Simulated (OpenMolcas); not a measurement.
# CH6FNSi (SMILES CN[SiH2]F), step by step

Wanted: the energy (HF/ANO-RCC-MB), then a single-point energy (CASSCF(2,2)/ANO-RCC-VDZP), then the energy along one coordinate (CASPT2(2,2)/ANO-RCC-VDZP), then an energy scan (SC-NEVPT2(2,2)/ANO-RCC-VDZP), then the energy along one coordinate (MC-PDFT[tPBE](2,2)/ANO-RCC-VDZP) of CH6FNSi. 

The calculation is run with OpenMolcas 26.06.

## Step 1: Starting point

The species is CH6FNSi (10 atoms), meant as a singlet with charge 0. SMILES: `CN[SiH2]F`. The shape is that of a PBE0-D4/def2-TZVP optimisation. This is one conformer, not always the lowest.

Bond lengths: C1–N2 1.449 Å, N2–Si3 1.693 Å, Si3–F4 1.606 Å, C1–H5 1.096 Å, C1–H6 1.094 Å, C1–H7 1.092 Å, N2–H8 1.007 Å, Si3–H9 1.480 Å, Si3–H10 1.481 Å. Some angles: C1–N2–Si3 125.5°, N2–Si3–F4 114.8°, C1–N2–H8 113.9°, Si3–N2–H8 118.7°, N2–C1–H5 112.9°, N2–C1–H6 111.2°, N2–C1–H7 109.4°, N2–Si3–H9 108.0°, N2–Si3–H10 108.5°, F4–Si3–H9 106.1°.

## Step 2: The energy at HF/ANO-RCC-MB (DKH2) (run 1)

The input, struct.xyz:

```xyz
10

C     -0.849800     0.857200    -0.709100
N     -0.509200    -0.078400     0.343000
Si     1.025800    -0.740400     0.610900
F      1.444900    -1.904300    -0.413400
H     -1.310500     0.373600    -1.577700
H     -1.532000     1.630300    -0.344200
H      0.055800     1.360600    -1.055300
H     -1.307300    -0.518400     0.772500
H      1.028500    -1.356200     1.956800
H      2.036700     0.324700     0.419600
```

The input, step1.input:

```
&gateway
 coord = struct.xyz
 basis = ANO-RCC-MB
 group = NoSym

&seward

&scf
 prorbitals = 0

&localisation
 occupied
 freeze
 pipek-mezey

&localisation
 fileorb = $Project.LocOrb
 virtual
 pipek-mezey
```

Launch:

```console
$ export MOLCAS_MEM=1860
$ pymolcas step1.input > step1.log
```

Output:

```text
--- Start Module: gateway ---
[...]
--- Stop Module: gateway /rc=_RC_ALL_IS_WELL_ ---
[...]
      Basis functions           30
[...]
       Convergence after   9 Iterations
[...]
::    Total SCF energy                               -484.7202604624
[...]
      Total spin, S                                     0.0000000000
[...]
      Total electronic charge=   42.000000
      Total            charge=   -0.000000
[...]
      Dipole Moment (debye):
      Origin of the operator (angstrom)=    0.4781   -0.5805    0.0722
                   X= -1.4526E+00               Y=  1.3418E+00               Z=  9.4926E-01           Total=  2.1935E+00
      Quadrupole Moment (debye*angstrom):
[...]
--- Start Module: localisation ---
[...]
--- Stop Module: localisation /rc=_RC_ALL_IS_WELL_ ---
--- Start Module: localisation ---
[...]
--- Stop Module: localisation /rc=_RC_ALL_IS_WELL_ ---
[...]
```

It took 3.3 s on 1 thread of Arm Neoverse V1, shared host; peak memory 0.38 GiB.

## Step 3: A single-point energy at CASSCF(2,2)/ANO-RCC-VDZP (DKH2, RICD fitting) (run 2)

struct.xyz is that of step 2.

The input, step2.input:

```
* CH6FNSi CASSCF

&GATEWAY
  COORD = struct.xyz
  BASIS = ANO-RCC-MB
  GROUP = NoSym

&SEWARD

&RASSCF
  FILEORB = $CurrDir/step1.LocOrb
  ALTER = 1
  1 15 21
  SPIN = 1
  NACTEL = 2 0 0
  INACTIVE = 20
  RAS2 = 2
  ORBLISTING = Nothing
>>> COPY $Project.RunFile RUNFIL1
>>> COPY $Project.RasOrb INPORB

&GATEWAY
  COORD = struct.xyz
  BASIS = ANO-RCC-VDZP
  GROUP = NoSym
  RICD

&SEWARD
>>> COPY $Project.RunFile RUNFIL2

&EXPBAS

&RASSCF
  FILEORB = $Project.ExpOrb
  SPIN = 1
  NACTEL = 2 0 0
  INACTIVE = 20
  RAS2 = 2
  ORBLISTING = Nothing
  ORBAPPEAR = Compact
```

Launch:

```console
$ export MOLCAS_MEM=1860
$ pymolcas step2.input > step2.log
```

Output:

```text
--- Start Module: gateway ---
[...]
--- Stop Module: gateway /rc=_RC_ALL_IS_WELL_ ---
[...]
      Basis functions           30
[...]
      Number of active orbitals                  2
[...]
      Spin quantum number                      0.0
[...]
      Active orbitals                            2
[...]
      Number of CSFs                             3
[...]
      Number of root(s) required                 1
[...]
      Convergence after 12 iterations
[...]
      printout of CI-coefficients larger than  0.05 for root  1
      energy=    -484.730596
      conf/sym  11     Coeff  Weight
             1  20   0.99642 0.99285
             3  02  -0.08458 0.00715
      Natural orbitals and occupation numbers for root  1
      sym 1:   1.985694   0.014306
      ************************************************************************************************************************
      *                                                    Final results                                                     *
[...]
::    RASSCF root number  1 Total energy:   -484.73059615
[...]
      Basis functions           90
[...]
--- Start Module: expbas ---
[...]
--- Stop Module: expbas /rc=_RC_ALL_IS_WELL_ ---
--- Start Module: rasscf ---
[...]
      Convergence after 20 iterations
[...]
      Natural orbitals and occupation numbers for root  1
      sym 1:   1.986923   0.013077
      ************************************************************************************************************************
      *                                                    Final results                                                     *
[...]
::    RASSCF root number  1 Total energy:   -485.09591479
[...]
      Total electronic charge=   42.000000
      Total            charge=   -0.000000
[...]
      Dipole Moment (debye):
      Origin of the operator (angstrom)=    0.4781   -0.5805    0.0722
                   X= -1.7016E+00               Y=  1.4388E+00               Z=  5.4018E-01           Total=  2.2929E+00
      Quadrupole Moment (debye*angstrom):
[...]
--- Stop Module: rasscf /rc=_RC_ALL_IS_WELL_ ---
[...]
```

Wall time 12 s (1 thread of Arm Neoverse V1, shared host); peak memory 0.38 GiB.

## Step 4: An energy scan at CASPT2(2,2)/ANO-RCC-VDZP (DKH2, RICD fitting, ipea shift 0.25 Eh, pt2 variant SS) (run 3)

The input, step3.input:

```
>>> COPY $CurrDir/step2.RasOrb $Project.RasOrb
>>> ForEach K in (1, 2, 3, 4, 5, 6, 7, 8, 9)

&GATEWAY
 COORD=$CurrDir/point$K.xyz
 BASIS=ANO-RCC-VDZP
 GROUP=NoSym
 RICD

&SEWARD

&RASSCF
 FILEORB=$Project.RasOrb
 SPIN=1
 NACTEL=2 0 0
 INACTIVE=20
 RAS2=2
 ORBLISTING=Nothing
 ORBAPPEAR=Compact

&CASPT2
 IMAGINARY=0.2
 FROZEN=8
>>> EndDo
```

Launch:

```console
$ export MOLCAS_MEM=1860
$ pymolcas step3.input > step3.log
```

Output, cut to the lines that bear on the results:

```text
[...]
      Basis functions           90
[...]
      Number of active orbitals                  2
[...]
      Spin quantum number                      0.0
[...]
      Active orbitals                            2
[...]
      Number of CSFs                             3
[...]
      Number of root(s) required                 1
[...]
      Convergence after 18 iterations
[...]
      Natural orbitals and occupation numbers for root  1
      sym 1:   1.991361   0.008639
      ************************************************************************************************************************
      *                                                    Final results                                                     *
[...]
::    RASSCF root number  1 Total energy:   -485.06731421
[...]
      E2 (Variational):          -0.5988798982
[...]
::    CASPT2 Root  1     Total energy:   -485.66619411
[...]
      Convergence after 15 iterations
[...]
      Natural orbitals and occupation numbers for root  1
      sym 1:   1.986925   0.013075
      ************************************************************************************************************************
      *                                                    Final results                                                     *
[...]
      Convergence after 32 iterations
[...]
      Natural orbitals and occupation numbers for root  1
      sym 1:   1.885040   0.114960
      ************************************************************************************************************************
      *                                                    Final results                                                     *
[...]
      Convergence after 27 iterations
[...]
      Natural orbitals and occupation numbers for root  1
      sym 1:   1.663204   0.336796
      ************************************************************************************************************************
      *                                                    Final results                                                     *
[...]
      Convergence after 19 iterations
[...]
::    RASSCF root number  1 Total energy:   -484.89834301
[...]
::    CASPT2 Root  1     Total energy:   -485.46426569
[...]
      Convergence after 12 iterations
[...]
::    RASSCF root number  1 Total energy:   -484.89460340
[...]
      E2 (Variational):          -0.5611260943
[...]
::    CASPT2 Root  1     Total energy:   -485.45572949
[...]
```

Wall time 84 s (1 thread of Arm Neoverse V1, shared host); peak memory 0.086 GiB.

The scan, from its lowest point:

| F4–Si3 (Å) | energy (kJ/mol) |
| --- | --- |
| 1.445 | 80.1 |
| 1.606 | 0.0 |
| 1.767 | 15.7 |
| 2.008 | 102.3 |
| 2.329 | 235.4 |
| 2.730 | 377.4 |
| 3.212 | 518.7 |
| 3.855 | 610.3 |
| 4.818 | 632.7 |

## Step 5: The energy along one coordinate at SC-NEVPT2(2,2)/ANO-RCC-VDZP (DKH2, RICD fitting, pt2 variant SC-NEVPT2) (run 4)

The input, step4.inp:

```
>>> EXPORT MOLCAS_PRINT=2
>>> COPY $CurrDir/step2.RasOrb $Project.RasOrb
>>> ForEach K in (1, 2, 3, 4, 5, 6, 7, 8, 9)
&gateway
coord=$CurrDir/point$K.xyz
basis=ANO-RCC-VDZP
group=NoSym
ricd
&seward
&rasscf
fileorb=$Project.RasOrb
spin=1
nactel=2 0 0
inactive=20
ras2=2
orblisting=Nothing
orbappear=Compact
&caspt2
sc-nevpt2
frozen=8
>>> EndDo
```

Launch:

```console
$ export MOLCAS_MEM=1860
$ pymolcas step4.inp > step4.log
```

Output, cut to the lines that bear on the results:

```text
[...]
      Basis functions           90
[...]
      Number of active orbitals                  2
[...]
      Spin quantum number                      0.0
[...]
      Active orbitals                            2
[...]
      Number of CSFs                             3
[...]
      Number of root(s) required                 1
[...]
      Convergence after 18 iterations
[...]
      Natural orbitals and occupation numbers for root  1
      sym 1:   1.991361   0.008639
      ************************************************************************************************************************
      *                                                    Final results                                                     *
[...]
::    RASSCF root number  1 Total energy:   -485.06731421
[...]
      E2 (Variational):          -0.5946537254
[...]
::    SC-NEVPT2 Root  1     Total energy:   -485.66186925
[...]
      Convergence after 15 iterations
[...]
      Natural orbitals and occupation numbers for root  1
      sym 1:   1.986925   0.013075
      ************************************************************************************************************************
      *                                                    Final results                                                     *
[...]
      Convergence after 32 iterations
[...]
      Natural orbitals and occupation numbers for root  1
      sym 1:   1.885040   0.114960
      ************************************************************************************************************************
      *                                                    Final results                                                     *
[...]
      Convergence after 27 iterations
[...]
      Natural orbitals and occupation numbers for root  1
      sym 1:   1.663204   0.336796
      ************************************************************************************************************************
      *                                                    Final results                                                     *
[...]
      Convergence after 19 iterations
[...]
::    RASSCF root number  1 Total energy:   -484.89834301
[...]
::    SC-NEVPT2 Root  1     Total energy:   -485.45931386
[...]
      Convergence after 12 iterations
[...]
::    RASSCF root number  1 Total energy:   -484.89460340
[...]
      E2 (Variational):          -0.5567930099
[...]
::    SC-NEVPT2 Root  1     Total energy:   -485.45139641
[...]
```

Run time: 80 s. Hardware: 1 thread of Arm Neoverse V1, shared host; peak memory 0.086 GiB.

The scan, from its lowest point:

| F4–Si3 (Å) | energy (kJ/mol) |
| --- | --- |
| 1.445 | 84.6 |
| 1.606 | 0.0 |
| 1.767 | 10.6 |
| 2.008 | 91.1 |
| 2.329 | 221.8 |
| 2.730 | 367.2 |
| 3.212 | 522.2 |
| 3.855 | 616.4 |
| 4.818 | 637.2 |

## Step 6: The energy along one coordinate at MC-PDFT[tPBE](2,2)/ANO-RCC-VDZP (DKH2, RICD fitting) (run 5)

The input, step5.inp:

```
>>> EXPORT MOLCAS_PRINT=2
>>> COPY $CurrDir/step2.RasOrb $Project.RasOrb
>>> ForEach K in (1, 2, 3, 4, 5, 6, 7, 8, 9)

&GATEWAY
  COORD=$CurrDir/point$K.xyz
  BASIS=ANO-RCC-VDZP
  GROUP=NoSym
  RICD

&SEWARD

&RASSCF
  FILEORB=$Project.RasOrb
  SPIN=1
  NACTEL=2 0 0
  INACTIVE=20
  RAS2=2
  ORBLISTING=Nothing
  ORBAPPEAR=Compact

&MCPDFT
  KSDFT=T:PBE
>>> EndDo
```

Launch:

```console
$ export MOLCAS_MEM=1860
$ pymolcas step5.inp > step5.log
```

Output, cut to the lines that bear on the results:

```text
--- Start Module: gateway ---
[...]
      Basis functions           90
[...]
      Number of active orbitals                  2
[...]
      Spin quantum number                      0.0
[...]
      Active orbitals                            2
[...]
      Number of CSFs                             3
[...]
      Number of root(s) required                 1
[...]
      Convergence after 18 iterations
[...]
      Natural orbitals and occupation numbers for root  1
      sym 1:   1.991361   0.008639
      ************************************************************************************************************************
      *                                                    Final results                                                     *
[...]
::    RASSCF root number  1 Total energy:   -485.06731421
[...]
::    MCPDFT root number  1 Total energy:   -486.26502375
[...]
      Convergence after 15 iterations
[...]
      Natural orbitals and occupation numbers for root  1
      sym 1:   1.986925   0.013075
      ************************************************************************************************************************
      *                                                    Final results                                                     *
[...]
      Convergence after 32 iterations
[...]
      Natural orbitals and occupation numbers for root  1
      sym 1:   1.885040   0.114960
      ************************************************************************************************************************
      *                                                    Final results                                                     *
[...]
      Convergence after 27 iterations
[...]
      Natural orbitals and occupation numbers for root  1
      sym 1:   1.663204   0.336796
      ************************************************************************************************************************
      *                                                    Final results                                                     *
[...]
      Convergence after 19 iterations
[...]
::    RASSCF root number  1 Total energy:   -484.89834301
[...]
::    MCPDFT root number  1 Total energy:   -486.06363733
[...]
      Convergence after 12 iterations
[...]
::    RASSCF root number  1 Total energy:   -484.89460340
[...]
      Total electronic charge=   42.000000
      Total            charge=   -0.000000
[...]
::    MCPDFT root number  1 Total energy:   -486.05243054
[...]
```

Wall time 91 s (1 thread of Arm Neoverse V1, shared host); peak memory 0.086 GiB.

The scan, from its lowest point:

| F4–Si3 (Å) | energy (kJ/mol) |
| --- | --- |
| 1.445 | 81.9 |
| 1.606 | 0.0 |
| 1.767 | 12.8 |
| 2.008 | 93.0 |
| 2.329 | 215.3 |
| 2.730 | 341.6 |
| 3.212 | 486.5 |
| 3.855 | 610.6 |
| 4.818 | 640.0 |

## Step 7: What came out

| quantity | value |
| --- | --- |
| run 1, HF/ANO-RCC-MB: total energy | -484.72026 Eh |
| run 1, HF/ANO-RCC-MB: dipole moment | 2.19 D |
| run 1, HF/ANO-RCC-MB: HOMO energy | -11.41 eV |
| run 1, HF/ANO-RCC-MB: LUMO energy | 7.46 eV |
| run 1, HF/ANO-RCC-MB: HOMO–LUMO gap | 18.87 eV |
| run 2, CASSCF(2,2)/ANO-RCC-VDZP: total energy | -485.09591 Eh |
| run 2, CASSCF(2,2)/ANO-RCC-VDZP: dipole moment (CASSCF density) | 2.29 D |
| run 3, CASPT2(2,2)/ANO-RCC-VDZP: lowest energy of the scan | -485.69671 Eh |
| run 4, SC-NEVPT2(2,2)/ANO-RCC-VDZP: lowest energy of the scan | -485.69408 Eh |
| run 5, MC-PDFT[tPBE](2,2)/ANO-RCC-VDZP: lowest energy of the scan | -486.29620 Eh |

Mulliken charges (run 1, HF/ANO-RCC-MB) run from -0.66 on N2 to +1.13 on Si3; they depend strongly on the basis.
